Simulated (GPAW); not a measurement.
# PmO (P-6m2) in GPAW: notebook, part 2 of 4

GPAW 26.7.0.

**3. Single point from a typed occupation, PBE+U, collinear spin, ferromagnetic start**

File run.py:

```python
import numpy as np
from ase.io import read
from ase.units import Ha
from gpaw import PW
from gpaw.dft import DFT
from gpaw.hubbard import aoom

atoms = read('PmO.xyz')
atoms.set_initial_magnetic_moments([4.0, 0.0])

def hold(setup, l, U, n_smm):
    """Build the Hubbard potential of this atom from a typed occupation matrix."""
    free = setup.hubbard_u.calculate

    def calculate(setup, D_sii):
        energy, dH_sii = free(setup, D_sii)
        m = 2 * l + 1
        first = np.cumsum([0] + [2 * x + 1 for x in setup.l_j])
        blocks = [slice(first[j], first[j] + m) for j, x in enumerate(setup.l_j) if x == l]
        for s, n_mm in enumerate(n_smm):
            _, V_ii = aoom(D_sii[s], l, setup.l_j, setup.n_j, setup.N0_q)
            for i1 in blocks:
                for i2 in blocks:
                    V_ii[i1, i2] *= U / Ha / 2 * (np.eye(m) - 2 * np.array(n_mm))
            dH_sii[s] = V_ii
        return energy, dH_sii

    setup.hubbard_u.calculate = calculate
    return free

# occupation matrices [spin][m][m'] in real spherical harmonics, m = -l ... l
start = {
    0: [[[0.5714, 0.0, 0.0, 0.0, 0.0, 0.0, 0.0],
         [0.0, 0.5714, 0.0, 0.0, 0.0, 0.0, 0.0],
         [0.0, 0.0, 0.5714, 0.0, 0.0, 0.0, 0.0],
         [0.0, 0.0, 0.0, 0.5714, 0.0, 0.0, 0.0],
         [0.0, 0.0, 0.0, 0.0, 0.5714, 0.0, 0.0],
         [0.0, 0.0, 0.0, 0.0, 0.0, 0.5714, 0.0],
         [0.0, 0.0, 0.0, 0.0, 0.0, 0.0, 0.5714]],
        [[0.0, 0.0, 0.0, 0.0, 0.0, 0.0, 0.0],
         [0.0, 0.0, 0.0, 0.0, 0.0, 0.0, 0.0],
         [0.0, 0.0, 0.0, 0.0, 0.0, 0.0, 0.0],
         [0.0, 0.0, 0.0, 0.0, 0.0, 0.0, 0.0],
         [0.0, 0.0, 0.0, 0.0, 0.0, 0.0, 0.0],
         [0.0, 0.0, 0.0, 0.0, 0.0, 0.0, 0.0],
         [0.0, 0.0, 0.0, 0.0, 0.0, 0.0, 0.0]]],
}

dft = DFT(atoms,
          mode=PW(600),
          xc='PBE',
          kpts={'size': (7, 7, 6), 'gamma': True},
          occupations={'name': 'methfessel-paxton', 'order': 0, 'width': 0.05},
          setups={0: ':f,8.0'},
          nbands=26,
          convergence={'density': 0.0001, 'energy': 1e-05},
          maxiter=120,
          symmetry={'point_group': False},
          converge=False,
          txt='gpaw.txt')
free = {a: hold(dft.setups[a], l, 8, start[a]) for a, l in {0: 3}.items()}
dft.converge(steps=8)
for a, calculate in free.items():
    dft.setups[a].hubbard_u.calculate = calculate
dft.converge()
print(f'Energy: {dft.calculate_energy():.6f} eV')
print('Forces (eV/A):')
print(dft.calculate_forces().round(4))
print('Stress (eV/A^3):', dft.calculate_stress().round(6))
print('Moments:', dft.magmoms()[1][:, 2].round(3))
dft.write_converged()
dft.write_gpw_file('gs.gpw')
for a, l in {0: 3}.items():
    setup = dft.setups[a]
    for s, D_ii in enumerate(dft.density.D_asii[a]):
        n_mm = aoom(D_ii, l, setup.l_j, setup.n_j, setup.N0_q)[0]
        print(f'atom {a} spin {s} trace {n_mm.trace():.4f} eigenvalues', *np.linalg.eigvalsh(n_mm).round(3))
        np.savetxt(f'occupation-{a}-{s}.dat', n_mm, fmt='%8.4f')
```

File PmO.xyz:

```xyz
2
Lattice="3.1559110388 0.0000000000 0.0000000000 -1.5779555194 2.7330991317 0.0000000000 0.0000000000 0.0000000000 3.0800128100" Properties=species:S:1:pos:R:3 pbc="T T T"
Pm     0.0000000000      0.0000000000      0.0000000000
O      1.5779555196      0.9110330438      1.5400064050
```

Potentials or basis: GPAW PAW data sets (gpaw-data 1.2.1), pw.

On the command line:

```console
OMP_NUM_THREADS=1 python run.py
```

gpaw.txt:

```text
Diagonalizing LCAO Hamiltonian
Converting LCAO to pw mode

            O

       Pm

Atoms  # Å, Bohr magnetons
|   | symbol |        x |        y |        z |    initial magnetic moments |
|---|--------|----------|----------|----------|-----------------------------|
| 0 |     Pm | 0.000000 | 0.000000 | 0.000000 | ( 0.0000,  0.0000,  4.0000) |
| 1 |      O | 1.577956 | 0.911033 | 1.540006 | ( 0.0000,  0.0000,  0.0000) |

Unit cell  # Å
| periodic |         x |        y |        z |  lengths |     angles |
|----------|-----------|----------|----------|----------|------------|
|      yes |  3.155911 | 0.000000 | 0.000000 | 3.155911 |  90.000000 |
|      yes | -1.577956 | 2.733099 | 0.000000 | 3.155911 |  90.000000 |
|      yes |  0.000000 | 0.000000 | 3.080013 | 3.080013 | 120.000000 |

Number of symmetries: 1
Symmetry operations  # r_c * U_cc + t_c -> r_c
|   | kind |            matrix            |
|---|------|------------------------------|
| 0 |  E   |  1, 0, 0,  0, 1, 0,  0, 0, 1 |

BZ-sampling:
  Number of BZ points: 294
  Number of IBZ points: 148

  Monkhorst-Pack size: [7, 7, 6]
  Monkhorst-Pack shift: [0.0, 0.0, 0.08333333333333333]

K-points  # in reciprocal-cell coordinates
|     |                                coordinates |     weight |
|-----|--------------------------------------------|------------|
|   0 | (  0.00000000,   0.00000000,   0.00000000) | 0.00340136 |
|   1 | (  0.00000000,   0.00000000,   0.16666667) | 0.00680272 |
|   2 | (  0.00000000,   0.00000000,   0.33333333) | 0.00680272 |
|   3 | (  0.00000000,   0.00000000,   0.50000000) | 0.00340136 |
|   4 | (  0.00000000,   0.14285714,  -0.33333333) | 0.00680272 |
|   5 | (  0.00000000,   0.14285714,  -0.16666667) | 0.00680272 |
|   6 | (  0.00000000,   0.14285714,   0.00000000) | 0.00680272 |
|   7 | (  0.00000000,   0.14285714,   0.16666667) | 0.00680272 |
|   8 | (  0.00000000,   0.14285714,   0.33333333) | 0.00680272 |
|   9 | (  0.00000000,   0.14285714,   0.50000000) | 0.00680272 |
| ... |                                            |            |
| 147 | (  0.42857143,   0.42857143,   0.50000000) | 0.00680272 |

Plane wave coefficients: 906
Cutoff: 600.0 eV

Spin-components: 2 (collinear spins)
Bands:           26
Projectors:      13
Spin-degeneracy: 1
Datatype:        complex128

Parallelization:
  kpt:    1
  domain: 1
  band:   1

Density:
  Valence electrons: 21.0
  Components: 2
  Grid points: [18 18 18]
  Charge: 0.0  # |e|

Potential:
  Grid points: [18 18 18]

species:
  Pm:
    name:    Promethium
    Z:       61.0
    valence: 15
    core:    46
    charge:  0.0  # [|e|]
    Hubbard: {U: 8.0,  # eV
              l: 3,
              scale: True}
    compensation charges:
      type: gauss
      rc: 0.35  # [Å]
      lmax: 2
    cutoffs:
      filter: 1.17  # [Å]
      core: 1.99  # [Å]
    projectors
    | kind |    occ | energy [eV] | rcut [Å] |
    |------|--------|-------------|----------|
    |   5s |  2.000 |     -41.873 |    1.164 |
    |   6s |  2.000 |      -3.542 |    1.164 |
    |   5p |  6.000 |     -22.672 |    1.164 |
    |   6p |  0.000 |      -1.220 |    1.164 |
    |   5d |  0.000 |      -1.803 |    1.164 |
    |   4f |  5.000 |      -2.148 |    1.164 |
    |    d |        |      25.408 |    1.164 |
    |    f |        |      25.063 |    1.164 |

    Using partial waves for Pm as LCAO basis

  O:
    name:    Oxygen
    Z:       8.0
    valence: 6
    core:    2
    charge:  0.0  # [|e|]
    compensation charges:
      type: gauss
      rc: 0.21  # [Å]
      lmax: 2
    cutoffs:
      filter: 1.17  # [Å]
      core: 0.83  # [Å]
    projectors
    | kind |    occ | energy [eV] | rcut [Å] |
    |------|--------|-------------|----------|
    |   2s |  2.000 |     -23.961 |    0.688 |
    |   2p |  4.000 |      -9.029 |    0.598 |
    |    s |        |       3.251 |    0.688 |
    |    p |        |      18.182 |    0.598 |
    |    d |        |       0.000 |    0.619 |

    Using partial waves for O as LCAO basis

Reference energy: -274713.241162  # eV

eigensolver:
  PPCG
  Converge bands: occupied
  niter=2

density mixing:
  MSR1-Mixer
  Pratt-step length: 0.05
  Maximum mixing coefficient: 0.75
  Old densities: 10
  SVD Regularization: 0.005
  Good broyden scale: 1.0
  Trust region scale: 1.0
  Backstep threshold: 4.0
  History deletion threshold: 6.0
  Fourier metric: weight=20.0, sigma=0.015

occupation numbers:
  Methfessel-Paxton:
    width: 0.0500  # eV
    order: 0

poisson solver:
  ecut: 4800.0  # eV

xc functional:
  name: PBE with 2 nearest neighbor stencil

convergence criteria:
- Maximum integral of absolute [dens]ity change: 0.0001 electrons / valence electron
- Maximum [total energy] change in last 3 cyles: 1e-05 eV / valence electron
- Maximum integral of absolute [eigenst]ate change: 4e-08 eV^2 / valence electron
maximum number of iterations: 120

SCF iterations
|iter     | |      energy | eigst |  dens |  magmom |
|---------|-|-------------|-------|-------|---------|
|iter:   1| |  -14.810769 | -0.06 |       |  +4.0070|
|iter:   2| |  -12.117841 | -1.86 | -0.57 |  +3.9528|
|iter:   3| |   -9.922416 | -1.20 | -0.79 |  +4.0102|
|iter:   4| |   -9.818871 | -2.68 | -0.97 |  +4.1474|
|iter:   5| |   -9.916663 | -2.83 | -1.14 |  +4.5063|
|iter:   6| |  -10.003771 | -3.15 | -1.39 |  +4.7364|
|iter:   7| |  -10.051348 | -3.79 | -1.64 |  +4.9012|
convergence criteria:
- Maximum integral of absolute [dens]ity change: 0.0001 electrons / valence electron
- Maximum [total energy] change in last 3 cyles: 1e-05 eV / valence electron
- Maximum integral of absolute [eigenst]ate change: 4e-08 eV^2 / valence electron
maximum number of iterations: 120

SCF iterations
|iter     | |      energy | eigst |  dens |  magmom |
|---------|-|-------------|-------|-------|---------|
|iter:   1| |  -10.058176 | -7.38 |       |  +4.9275|
|iter:   2| |  -10.805122 | -3.59 | -2.45 |  +4.9287|
|iter:   3| |  -14.239122 | -1.71 | -1.36 |  +5.0367|
|iter:   4| |  -10.842600 | -1.73 | -1.47 |  +4.9289|
|iter:   5| |  -11.842859 | -3.07 | -1.37 |  +4.9428|
|iter:   6| |  -12.640957 | -3.08 | -1.52 |  +4.9551|
|iter:   7| |    5.493690 | -0.36 | -1.67 |  +5.2961|
|iter:   8| |  -10.835729 | -0.13 | -0.43 |  +4.9284|
|iter:   9| |  -10.834186 | -2.67 | -1.36 |  +4.9284|
|iter:  10| |  -10.834398 | -4.28 | -1.36 |  +4.9284|
|iter:  11| |  -10.834423 | -6.35 | -1.36 |  +4.9284|
|iter:  12| |  -10.828414 | -7.31 | -1.36 |  +4.9283|
|iter:  13| |  -10.830534 | -8.45c| -1.36 |  +4.9283|
|iter:  14| |  -10.832248 | -8.52c| -1.36 |  +4.9283|
|iter:  15| |  -11.094557 | -4.20 | -1.36 |  +4.9316|
|iter:  16| |  -11.577133 | -3.69 | -1.40 |  +4.9371|
|iter:  17| |  -12.081417 | -3.66 | -1.46 |  +4.9432|
|iter:  18| |  -12.797709 | -3.36 | -1.53 |  +4.9527|
|iter:  19| |  -12.268222 | -3.35 | -1.63 |  +4.9459|
|iter:  20| |  -12.696749 | -4.17 | -1.51 |  +4.9541|
|iter:  21| |  -12.941863 | -4.31 | -1.48 |  +4.9605|
|iter:  22| |  -13.969197 | -2.68 | -1.50 |  +4.9766|
|iter:  23| |  -13.602629 | -3.49 | -1.79 |  +4.9691|
|iter:  24| |  -14.682315 | -2.53 | -1.65 |  +4.9966|
|iter:  25| |  -14.877758 | -2.82 | -2.00 |  +5.0081|
|iter:  26| |  -14.875367 | -3.71 | -2.41 |  +5.0026|
|iter:  27| |  -14.879854 | -4.69 | -2.86 |  +5.0000|
|iter:  28| |  -14.879862 | -6.47 | -3.52 |  +5.0000|
|iter:  29| |  -14.879859c| -6.24 | -3.72 |  +4.9999|
|iter:  30| |  -14.879870c| -6.91 | -3.88 |  +5.0000|
|iter:  31| |  -14.879870c| -8.05c| -4.79c|  +5.0000|
SCF steps: 31
Energy contributions relative to reference atoms: (reference = -274713.241162)

Energy contributions:
  Kinetic:          51.154721
  Coulomb:         -40.682767
  Zero:             -0.205713
  External:          0.000000
  Xc:              -25.145874
  Entropy:          -0.000473
  Spinorbit:         0.000000
  ----------------------------
  Free energy:     -14.880107
  Extrapolated:    -14.879870

Forces  # eV/Ang
|        x |        y |        z |
|----------|----------|----------|
|  0.00002 | -0.00004 | -0.00000 |  # Pm   0
| -0.00004 |  0.00006 |  0.00000 |  # O    1

Stress tensor  # eV/Ang^3
|         x |         y |         z |
|-----------|-----------|-----------|
| -0.271141 |  0.000041 |  0.000000 |
|  0.000041 | -0.271100 | -0.000000 |
|  0.000000 | -0.000000 | -0.231338 |

Total magnetic moment: (0.000000, 0.000000, 4.999998)

Local magnetic moments
|        x |        y |         z |
|----------|----------|-----------|
| 0.000000 | 0.000000 |  4.731782 |  # Pm   0
| 0.000000 | 0.000000 | -0.044840 |  # O    1

Fermi level: 13.775
Eigenvalues  # (at kpt = [0.000, 0.000, 0.000])
| band index |      eig [eV] | occ [0-1] |      eig [eV] | occ [0-1] |
|------------|---------------|-----------|---------------|-----------|
|          0 |       -23.198 |     1.000 |       -21.051 |     1.000 |
|        ... |               |           |               |           |
|          3 |        -2.594 |     1.000 |        -0.841 |     1.000 |
|          4 |        -2.594 |     1.000 |        -0.841 |     1.000 |
|          5 |         9.862 |     1.000 |        10.058 |     1.000 |
|          6 |         9.862 |     1.000 |        10.058 |     1.000 |
|          7 |        10.743 |     1.000 |        11.335 |     1.000 |
|          8 |        12.328 |     1.000 |        14.275 |     0.000 |
[... 8 lines left out ...]
|         17 |        20.870 |     0.000 |        24.356 |     0.000 |
|         18 |        20.871 |     0.000 |        24.356 |     0.000 |
|        ... |               |           |               |           |
|         25 |        36.364 |     0.000 |        37.963 |     0.000 |

No gap
No difference between direct/indirect transitions
Writing to gs.gpw (mode='')

  __  _  _
 | _ |_)|_||  |
 |__||  | ||/\| - 26.7.0

Input parameters:
  mode=PW(ecut=600.0),
  convergence={'density': 0.0001, 'energy': 1e-05},
  kpts=MonkhorstPack(size=(7, 7, 6), gamma=True),
  maxiter=120,
  nbands=26,
  occupations=Occupations(name='methfessel-paxton', order=0, width=0.05),
  setups={0: ':f,8.0'},
  symmetry=Symmetry(point_group=False),
  xc=XC(name='PBE')
# Writing to gs.gpw (mode='')
```

It took 17 min on 1 thread of Intel Xeon at 2.50GHz (Skylake/Cascade Lake), shared host; peak memory 0.31 GiB.

Results:

```yaml
Free_energy: -14.8801 eV
Pressure: 41.3 GPa
Band_gap_on_the_k_mesh: none (metal or under the smearing width)
Net_moment: 5.00 μB per cell
Site_moments: Pm +4.73; O -0.04 μB
```

Eigenvalues of the final occupation matrices:
```
   site  spin  trace                         eigenvalues
atom 1      1   4.98  0.01 0.01 0.97 1.00 1.00 1.00 1.00
atom 1      2   0.02  0.00 0.00 0.00 0.00 0.00 0.00 0.00
```

Caveat: the cutoff is short for stress and forces, so pressures can be off by a GPa or more; one-centre terms of the f shell are cut off; the occupation matrix was held by a function in the script for the first cycles and then freed; the end state hangs on it; the magnetic or orbital state may not be the lowest; the pressure on the cell as given is tens of GPa; spin-orbit coupling is left out, which moves the levels of the heavy elements.

(Part 2 of 4 ends here.)
